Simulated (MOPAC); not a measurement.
# PM6-D3 run of CH5GeO2 (SMILES C[O][GeH][OH])

Aim: the vertical ionisation energy of CH5GeO2 at PM6-D3, from 2 runs. 

Program for the calculation: MOPAC 23.2.5.

13 further runs of the same task are left out: 13 set aside as unsound or not needed.

## (1) The structure to begin with

CH5GeO2 has 9 atoms, charge 0, and is taken as a doublet. As SMILES, `C[O][GeH][OH]`. The shape was relaxed beforehand at PM6-D3. This is one conformer, not always the lowest.

Bond lengths: C1–O2 1.406 Å, O2–Ge3 1.764 Å, Ge3–O4 1.751 Å, C1–H5 1.101 Å, C1–H6 1.097 Å, C1–H7 1.098 Å, Ge3–H8 1.500 Å, O4–H9 0.904 Å. Some angles: C1–O2–Ge3 129.5°, O2–Ge3–O4 109.0°, O2–C1–H5 104.7°, O2–C1–H6 110.8°, O2–C1–H7 110.1°, O2–Ge3–H8 107.7°, O4–Ge3–H8 108.0°, Ge3–O4–H9 136.3°, H5–C1–H6 110.1°, H5–C1–H7 110.0°.

## (2) Vibrational wavenumbers at PM6-D3

Contents of mol.mop:

```
UHF FORCE THERMO(200,600,200) DOUBLET PM6-D3 AUX(PRECISION=6) THREADS=1
CH5GeO2 charge 0
C[O][GeH][OH]
C      0.362474 +1     0.910470 +1    -1.024277 +1
O      0.406409 +1    -0.473247 +1    -0.781212 +1
Ge     0.243332 +1    -1.352139 +1     0.739919 +1
O     -0.871617 +1    -0.490227 +1     1.778394 +1
H      0.419904 +1     1.003315 +1    -2.119948 +1
H     -0.578163 +1     1.340381 +1    -0.658580 +1
H      1.225788 +1     1.403646 +1    -0.559105 +1
H     -0.354168 +1    -2.692496 +1     0.430653 +1
H     -1.034092 +1     0.374176 +1     1.989134 +1
```

Run with:

```
mopac mol.mop
```

mol.out:

```text
MOPAC v23.2.5
PM6-D3 CALCULATION RESULTS

 *  PM6-D3     - CORRECT DISPERSION USING D3 METHOD
 *  DOUBLET    - SPIN STATE DEFINED AS A DOUBLET
 *  UHF        - UNRESTRICTED HARTREE-FOCK CALCULATION
 *  FORCE      - FORCE CALCULATION SPECIFIED
 *  THREADS=1  - MULTI-THREADING NOT USED
 *  AUX        - OUTPUT AUXILIARY INFORMATION
 *  THERMO     - THERMODYNAMIC QUANTITIES TO BE CALCULATED
UHF FORCE THERMO(200,600,200) DOUBLET PM6-D3 AUX(PRECISION=6) THREADS=1
 CH5GeO2 charge 0
 C[O][GeH][OH]
   ATOM   CHEMICAL          X               Y               Z
  NUMBER   SYMBOL      (ANGSTROMS)     (ANGSTROMS)     (ANGSTROMS)

     1       C          0.36247400  *   0.91047000  *  -1.02427700  *
     2       O          0.40640900  *  -0.47324700  *  -0.78121200  *
     3      Ge          0.24333200  *  -1.35213900  *   0.73991900  *
[... 5 lines of this table left out ...]
     9       H         -1.03409200  *   0.37417600  *   1.98913400  *

          CARTESIAN COORDINATES

    NO.       ATOM           X           Y           Z

     1         C          0.3625      0.9105     -1.0243
     2         O          0.4064     -0.4732     -0.7812
     3        Ge          0.2433     -1.3521      0.7399
[... 5 lines of this table left out ...]
     9         H         -1.0341      0.3742      1.9891

           Empirical Formula: C H5 O2 Ge  =     9 atoms

      MOLECULAR POINT GROUP   :   C1

 DOUBLET STATE CALCULATION

          UHF CALCULATION, NO. OF ALPHA ELECTRONS =   13
                           NO. OF BETA  ELECTRONS =   12

          HEAT OF FORMATION =     -79.526743 KCALS/MOLE

          CARTESIAN COORDINATE DERIVATIVES

   NUMBER  ATOM         X            Y            Z

     1       C      0.009685     0.007154    -0.005994
     2       O     -0.010168     0.009964     0.006674
     3      Ge      0.029889    -0.026551    -0.005491
[... 5 lines of this table left out ...]
     9       H      0.007010     0.005413    -0.006593

 DIPOLE           X         Y         Z       TOTAL
 POINT-CHG.    -0.012     0.141    -1.575     1.581
 HYBRID        -0.763    -0.013     1.116     1.352
 SUM           -0.775     0.128    -0.459     0.910

          GRADIENT NORM =   0.06382

          MOLECULAR WEIGHT =  121.64

          ROTATIONAL CONSTANTS IN CM(-1)

          A =    0.30683792   B =    0.11591023   C =    0.08761070

           PRINCIPAL MOMENTS OF INERTIA IN UNITS OF 10**(-40)*GRAM-CM**2

          A =       91.2298   B =      241.5037   C =      319.5129

          ORIENTATION OF MOLECULE IN FORCE CALCULATION

    NO.       ATOM         X         Y         Z

     1          C      -1.9649   -1.1966   -0.1339
     2          O      -0.5593   -1.1966   -0.1339
     3         Ge       0.5638    0.1640   -0.1339
[... 5 lines of this table left out ...]
     9          H      -0.9595    1.8560    0.8605

    FIRST DERIVATIVES WILL BE USED IN THE CALCULATION OF SECOND DERIVATIVES

          ESTIMATED TIME TO COMPLETE CALCULATION =        0.42 SECONDS

    FOR POINT-GROUP C1   THERE ARE   1 UNIQUE SYMMETRY FUNCTIONS.

 STEP:   1 TIME =     0.00 SECS, INTEGRAL =      0.00 TIME LEFT: 172799.99
 STEP:   2 TIME =     0.00 SECS, INTEGRAL =      0.01 TIME LEFT: 172799.98
 STEP:   3 TIME =     0.00 SECS, INTEGRAL =      0.01 TIME LEFT: 172799.98
 STEP:   4 TIME =     0.00 SECS, INTEGRAL =      0.02 TIME LEFT: 172799.98
 STEP:   5 TIME =     0.00 SECS, INTEGRAL =      0.02 TIME LEFT: 172799.97
 STEP:   6 TIME =     0.00 SECS, INTEGRAL =      0.02 TIME LEFT: 172799.97
 STEP:   7 TIME =     0.00 SECS, INTEGRAL =      0.03 TIME LEFT: 172799.96
 STEP:   8 TIME =     0.00 SECS, INTEGRAL =      0.03 TIME LEFT: 172799.96
 STEP:   9 TIME =     0.00 SECS, INTEGRAL =      0.04 TIME LEFT: 172799.96
 STEP:  10 TIME =     0.00 SECS, INTEGRAL =      0.04 TIME LEFT: 172799.95
 STEP:  11 TIME =     0.00 SECS, INTEGRAL =      0.04 TIME LEFT: 172799.95
 STEP:  12 TIME =     0.00 SECS, INTEGRAL =      0.05 TIME LEFT: 172799.95
 STEP:  13 TIME =     0.00 SECS, INTEGRAL =      0.05 TIME LEFT: 172799.94
 STEP:  14 TIME =     0.00 SECS, INTEGRAL =      0.05 TIME LEFT: 172799.94
 STEP:  15 TIME =     0.00 SECS, INTEGRAL =      0.06 TIME LEFT: 172799.93
 STEP:  16 TIME =     0.00 SECS, INTEGRAL =      0.06 TIME LEFT: 172799.93
 STEP:  17 TIME =     0.00 SECS, INTEGRAL =      0.06 TIME LEFT: 172799.93
 STEP:  18 TIME =     0.00 SECS, INTEGRAL =      0.07 TIME LEFT: 172799.93
 STEP:  19 TIME =     0.00 SECS, INTEGRAL =      0.07 TIME LEFT: 172799.92
 STEP:  20 TIME =     0.00 SECS, INTEGRAL =      0.07 TIME LEFT: 172799.92
 STEP:  21 TIME =     0.00 SECS, INTEGRAL =      0.07 TIME LEFT: 172799.92
 STEP:  22 TIME =     0.00 SECS, INTEGRAL =      0.07 TIME LEFT: 172799.92
 STEP:  23 TIME =     0.00 SECS, INTEGRAL =      0.08 TIME LEFT: 172799.91
 STEP:  24 TIME =     0.00 SECS, INTEGRAL =      0.08 TIME LEFT: 172799.91
 STEP:  25 TIME =     0.00 SECS, INTEGRAL =      0.09 TIME LEFT: 172799.91
 STEP:  26 TIME =     0.00 SECS, INTEGRAL =      0.09 TIME LEFT: 172799.90
 STEP:  27 TIME =     0.00 SECS, INTEGRAL =      0.09 TIME LEFT: 172799.90

(To convert to Hartree/Bohr^2, multiply by (10^(-21) x N x a0^2)/(4.184 x 627.51) =  0.0642)

           FORCE MATRIX IN MILLIDYNES/ANGSTROM

                  C  1       O  2      Ge  3       O  4       H  5       H  6
 ------------------------------------------------------------------------------
     C    1  11.058660
     O    2   4.392076   8.244741
    Ge    3   0.559545   2.984260   7.005314
     O    4   0.078799   0.296570   3.296982   5.745051
[... 4 lines of this table left out ...]
     H    9   0.037959   0.072918   0.583932   2.796045   0.003935   0.011933

[... 6 lines left out ...]
          HEAT OF FORMATION =     -79.526743 KCALS/MOLE
[... 35 lines left out ...]
           MASS-WEIGHTED COORDINATE ANALYSIS (NORMAL COORDINATES)
[... 35 lines left out ...]
 TRANSITION DIPOLE   0.3386         C 1 -- O 2         +18.8% (474.5%)      0.0%
[... 7 lines left out ...]
 TRANSITION DIPOLE   0.1007         C 1 -- H 6         +27.8% (443.1%)     12.7%
[... 7 lines left out ...]
 TRANSITION DIPOLE   0.4519         C 1 -- H 7         +20.2% (261.5%)     93.1%
[... 7 lines left out ...]
 TRANSITION DIPOLE   0.6281         C 1 -- Ge3         +18.0% (164.3%)     98.1%
[... 7 lines left out ...]
 TRANSITION DIPOLE   1.2103         Ge3 -- H 8          +8.5% ( 31.7%)      4.5%
[... 7 lines left out ...]
 TRANSITION DIPOLE   0.7597         Ge3 -- H 8         +23.0% ( 57.9%)      3.4%
[... 7 lines left out ...]
 TRANSITION DIPOLE   0.5395         O 4 -- H 9         +20.0% ( 47.2%)      0.0%
[... 7 lines left out ...]
 TRANSITION DIPOLE   0.2372         O 2 -- Ge3         +13.0% ( 54.7%)     96.1%
[... 8 lines left out ...]
 TRANSITION DIPOLE   1.6089         C 1 -- O 2         +17.0% ( 73.9%)      4.6%
[... 5 lines left out ...]
 VIBRATION         10   10A          ATOM PAIR     ENERGY CONTRIBUTION    RADIAL
 FREQUENCY           736.63         Ge3 -- O 4         +49.8% ( 88.9%)     94.7%
 TRANSITION DIPOLE   1.1574         O 4 -- H 9         +43.5% ( 83.1%)     92.1%
 TRAVEL (Ang.)       0.1220         Ge3 -- H 8          +2.7% ( 20.8%)     61.8%
 REDUCED MASS        6.1500         C 1 -- Ge3          +1.8% ( 17.1%)      4.9%
 EFFECTIVE MASS     16.8953
 FORCE CONSTANT      1.9662

 VIBRATION         11   11A          ATOM PAIR     ENERGY CONTRIBUTION    RADIAL
 FREQUENCY          1099.00         C 1 -- H 7         +39.2% ( 79.5%)     16.7%
 TRANSITION DIPOLE   0.2582         C 1 -- H 5         +26.2% ( 65.0%)      7.3%
 TRAVEL (Ang.)       0.2995         C 1 -- H 6         +17.2% ( 52.6%)      2.7%
 REDUCED MASS        0.6840         C 1 -- O 2          +9.0% ( 38.1%)      1.1%
 EFFECTIVE MASS      3.0728
 FORCE CONSTANT      0.4868

 VIBRATION         12   12A          ATOM PAIR     ENERGY CONTRIBUTION    RADIAL
 FREQUENCY          1105.84         C 1 -- H 6         +36.1% ( 76.3%)     16.9%
 TRANSITION DIPOLE   0.2755         C 1 -- H 5         +30.9% ( 70.5%)      9.2%
 TRAVEL (Ang.)       0.2953         C 1 -- H 7         +14.9% ( 49.0%)      0.6%
 REDUCED MASS        0.6992         C 1 -- O 2          +9.4% ( 39.0%)      2.9%
 EFFECTIVE MASS      3.1743
 FORCE CONSTANT      0.5038

 VIBRATION         13   13A          ATOM PAIR     ENERGY CONTRIBUTION    RADIAL
 FREQUENCY          1186.56         C 1 -- O 2         +38.6% ( 99.9%)     98.5%
 TRANSITION DIPOLE   3.2728         C 1 -- Ge3         +12.7% ( 57.3%)     79.1%
 TRAVEL (Ang.)       0.0909         C 1 -- H 7         +12.3% ( 56.4%)      7.8%
 REDUCED MASS        6.8755         C 1 -- H 6         +12.3% ( 56.3%)      7.0%
 EFFECTIVE MASS     14.0185         C 1 -- H 5         +12.1% ( 55.9%)      9.5%
 FORCE CONSTANT      5.7034         O 2 -- Ge3         +12.0% ( 55.7%)     61.6%

 VIBRATION         14   14A          ATOM PAIR     ENERGY CONTRIBUTION    RADIAL
 FREQUENCY          1250.94         C 1 -- H 7         +46.4% ( 59.6%)      0.4%
 TRANSITION DIPOLE   0.2862         C 1 -- H 6         +31.3% ( 48.9%)      3.2%
 TRAVEL (Ang.)       0.3732         C 1 -- H 5         +15.3% ( 34.2%)     18.9%
 REDUCED MASS        0.3869         C 1 -- O 2          +3.5% ( 16.3%)      5.9%
 EFFECTIVE MASS      1.4152
 FORCE CONSTANT      0.3568

 VIBRATION         15   15A          ATOM PAIR     ENERGY CONTRIBUTION    RADIAL
 FREQUENCY          1254.28         C 1 -- H 5         +43.9% ( 57.3%)      0.3%
 TRANSITION DIPOLE   0.3603         C 1 -- H 6         +33.0% ( 49.6%)      2.9%
 TRAVEL (Ang.)       0.3794         C 1 -- H 7         +17.4% ( 36.0%)     16.2%
 REDUCED MASS        0.3735         C 1 -- Ge3          +2.9% ( 14.7%)      1.3%
 EFFECTIVE MASS      1.3396
 FORCE CONSTANT      0.3462

 VIBRATION         16   16A          ATOM PAIR     ENERGY CONTRIBUTION    RADIAL
 FREQUENCY          1352.68         C 1 -- H 6         +32.8% ( 54.4%)      0.5%
 TRANSITION DIPOLE   0.1792         C 1 -- H 7         +31.4% ( 53.2%)      0.5%
 TRAVEL (Ang.)       0.3817         C 1 -- H 5         +27.7% ( 50.0%)      0.5%
 REDUCED MASS        0.3422         C 1 -- Ge3          +3.8% ( 18.4%)     88.0%
 EFFECTIVE MASS      1.6993
 FORCE CONSTANT      0.3689

 VIBRATION         17   17A          ATOM PAIR     ENERGY CONTRIBUTION    RADIAL
 FREQUENCY          2227.34         Ge3 -- H 8         +99.8% ( 99.9%)     99.9%
 TRANSITION DIPOLE   0.3021
 TRAVEL (Ang.)       0.1747
 REDUCED MASS        0.9922
 EFFECTIVE MASS      1.2163
 FORCE CONSTANT      2.9002

 VIBRATION         18   18A          ATOM PAIR     ENERGY CONTRIBUTION    RADIAL
 FREQUENCY          2386.90         O 4 -- H 9         +99.4% ( 99.9%)     98.0%
 TRANSITION DIPOLE   1.3710         Ge3 -- O 4          +0.5% (  7.0%)     71.8%
 TRAVEL (Ang.)       0.1726
 REDUCED MASS        0.9477
 EFFECTIVE MASS      1.3525
 FORCE CONSTANT      3.1813

 VIBRATION         19   19A          ATOM PAIR     ENERGY CONTRIBUTION    RADIAL
 FREQUENCY          2666.86         C 1 -- H 7         +57.0% ( 78.1%)     98.9%
 TRANSITION DIPOLE   0.3878         C 1 -- H 6         +39.1% ( 64.7%)     96.6%
 TRAVEL (Ang.)       0.2234         C 1 -- H 5          +2.1% ( 14.9%)     27.6%
 REDUCED MASS        0.5068         C 1 -- Ge3          +0.9% (  9.9%)      0.0%
 EFFECTIVE MASS      1.4679
 FORCE CONSTANT      2.1236

 VIBRATION         20   20A          ATOM PAIR     ENERGY CONTRIBUTION    RADIAL
 FREQUENCY          2670.35         C 1 -- H 5         +57.5% ( 78.4%)     99.5%
 TRANSITION DIPOLE   0.5096         C 1 -- H 6         +29.1% ( 55.7%)     93.1%
 TRAVEL (Ang.)       0.2354         C 1 -- H 7         +11.6% ( 35.2%)     78.5%
 REDUCED MASS        0.4555         C 1 -- Ge3          +0.9% (  9.8%)     14.9%
 EFFECTIVE MASS      1.4586
 FORCE CONSTANT      1.9139

 VIBRATION         21   21A          ATOM PAIR     ENERGY CONTRIBUTION    RADIAL
 FREQUENCY          2747.00         C 1 -- H 5         +40.0% ( 60.9%)     97.1%
 TRANSITION DIPOLE   0.2712         C 1 -- H 6         +30.0% ( 52.8%)     96.0%
 TRAVEL (Ang.)       0.2713         C 1 -- H 7         +29.6% ( 52.4%)     95.9%
 REDUCED MASS        0.3336         C 1 -- Ge3          +0.2% (  4.4%)     93.1%
 EFFECTIVE MASS      1.0974
 FORCE CONSTANT      1.4830

      SYMMETRY NUMBER FOR POINT-GROUP C1  =  1

          SYSTEM IS A GROUND STATE

 C[O][GeH][OH]
 CH5GeO2 charge 0

          MOLECULE IS NOT LINEAR

          THERE ARE 21 GENUINE VIBRATIONS IN THIS SYSTEM
          THIS THERMODYNAMICS CALCULATION IS LIMITED TO
          MOLECULES WHICH HAVE NO INTERNAL ROTATIONS

                    CALCULATED THERMODYNAMIC PROPERTIES
                                          *
   TEMP. (K)   PARTITION FUNCTION   H.O.F.    ENTHALPY  HEAT CAPACITY ENTROPY
                                   KCAL/MOL   CAL/MOLE    CAL/K/MOL  CAL/K/MOL

 298.00  VIB.     0.3488D+02                  2492.8663    15.8297    15.4234
         ROT.     0.9465D+05                   888.2803     2.9808    25.7501
         INT.     0.3301D+07                  3381.1466    18.8105    41.1735
[... 19 lines of this table left out ...]
         TOT.                      -70.786   13602.2768    33.2252   101.3433

   *: NOTE: HEATS OF FORMATION ARE RELATIVE TO THE
            ELEMENTS IN THEIR STANDARD STATE AT 298K
              (=  Standard Enthalpy of Formation).

            Hvib:  Zero-point energy is not included.
                   frequencies of less than zero cm-1 are not included.
            Hrot = (3/2)RT
            Htra = (3/2)RT + pV = (5/2)RT

            Heat capacity is Cp, not Cv

           FORCE CONSTANT IN CARTESIAN COORDINATES (Millidynes/A)

    ATOM   CHEMICAL       X               Y               Z
   NUMBER   SYMBOL  FORCE CONSTANT  FORCE CONSTANT  FORCE CONSTANT

      1       C        6.854307        6.169426        6.105726
      2       O        7.554669        2.376042        0.610979
      3      Ge        5.011049        4.242759        2.060953
[... 5 lines of this table left out ...]
      9       H        2.350597        0.902014        0.209729

 *                    *
 * JOB ENDED NORMALLY *
 *                    *

 TOTAL JOB TIME:             0.11 SECONDS

 == MOPAC DONE ==
```

Run time: 0.14 s. Hardware: 1 thread of Intel Xeon 6975P-C (Granite Rapids), shared host.

[end of part 1 of 2]
